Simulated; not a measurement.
# Sr2Cl: a trial structure relaxed

Where does Sr2Cl go from the start given, anti-CaC2 type (I4/mmm, No. 139)?


Computed with an electronic-structure code (DFT PBE, scalar-relativistic, plane waves, PAW, unless a step's input says otherwise).

## 1. The starting structure

Symmetry: I4/mmm, No. 139, tetragonal system. The conventional cell has a = 4.890 Å, b = 4.890 Å, c = 8.021 Å, α = 90.00°, β = 90.00°, γ = 90.00°. Sr (site symmetry 4mm) is surrounded by 1 Sr at 1.49 Å. Cl (site symmetry 4/mmm) has 10 Sr at 3.26 to 3.54 Å as nearest neighbours.

As a file:

```cif
data_structure
_symmetry_space_group_name_H-M 'I4/mmm'
_symmetry_Int_Tables_number 139
_cell_length_a 4.8904
_cell_length_b 4.8904
_cell_length_c 8.0208
_cell_angle_alpha 90.000
_cell_angle_beta 90.000
_cell_angle_gamma 90.000
_cell_volume 191.83
loop_
_atom_site_label
_atom_site_type_symbol
_atom_site_symmetry_multiplicity
_atom_site_Wyckoff_symbol
_atom_site_fract_x
_atom_site_fract_y
_atom_site_fract_z
_atom_site_occupancy
Sr1 Sr 4 e 0.50000 0.50000 0.09300 1
Cl1 Cl 2 a 0.00000 0.00000 0.00000 1
```

This is candidate A: anti-CaC2 type (I4/mmm, No. 139).

## 2. A first look at the start (candidate A)

The input, input.yaml:

```yaml
crystal:
  lattice:
    - [-2.4452131088, 2.4452131088, 4.0104009342]
    - [2.4452131088, -2.4452131088, 4.0104009342]
    - [2.4452131088, 2.4452131088, -4.0104009342]
  atoms:
    - { symbol: Sr, position: [0.593, 0.593, 0.0] }
    - { symbol: Sr, position: [0.407, 0.407, 0.0] }
    - { symbol: Cl, position: [0.0, 0.0, 0.0] }
basis:
  ecutwfc: 420
kpoints:
  mp_grid: { grid: [6, 6, 6] }
hamiltonian:
  xc: pbe
scf:
  occupations: { method: gaussian, width: 0.1 }
  lower_state_search: "off"
output:
  forces: true
  stress: true
  eigenvalues: true
```

Command:

```sh
dft run input.yaml --threads 1 --pin off --max-ram 2560MiB --backend cpu --events-out ev --progress --plain --runs-dir out
```

Output, shortened:

```text
[...]
SCF converged after 11 iterations
Free energy (F): -8132.160236 eV
[...]
E sigma→0 (E₀):  -8132.150395 eV
Entropy (-TS):   -0.019683 eV (-6.561 meV/atom)
Fermi energy:    6.801731 eV
[...]
--- Forces (eV/Å), atoms counted from 1 ---
  atom   1  Sr     0.00000000    -0.00000000   123.73479189
  atom   2  Sr     0.00000000    -0.00000000  -123.73479189
  atom   3  Cl     0.00000000     0.00000000     0.00000000
[...]
--- Stress (GPa, compression-positive) ---
       -3.303104       0.000000      -0.000000
        0.000000      -3.303104       0.000000
       -0.000000       0.000000     308.167916
  P = ⅓ Tr σ = 100.5206 GPa (1005.206 kbar)
--- Band table (eV; the first three rows and the last of 30) ---
  k-point 0: bands = ["-39.4226", "-25.8774", "-17.2716", "-16.4006", "-16.4006", "-9.0591", "-8.6185", "-8.6185", "-0.1942", "2.6971", "2.6971", "3.0794", "4.8150", "6.5699", "7.0780", "8.3116", "8.3116", "8.3619"]
[...]
```

Wall time 7.3 s (1 thread of Arm Neoverse V1, shared host); peak memory 0.34 GiB.

Read-out: pressure 100.5 GPa, largest force 123.73 eV/Å, gap on this mesh none (metal). With stress or forces this large, a rough relaxation on a coarse mesh goes ahead of the careful one.

(Continued in part 2 of 4.)
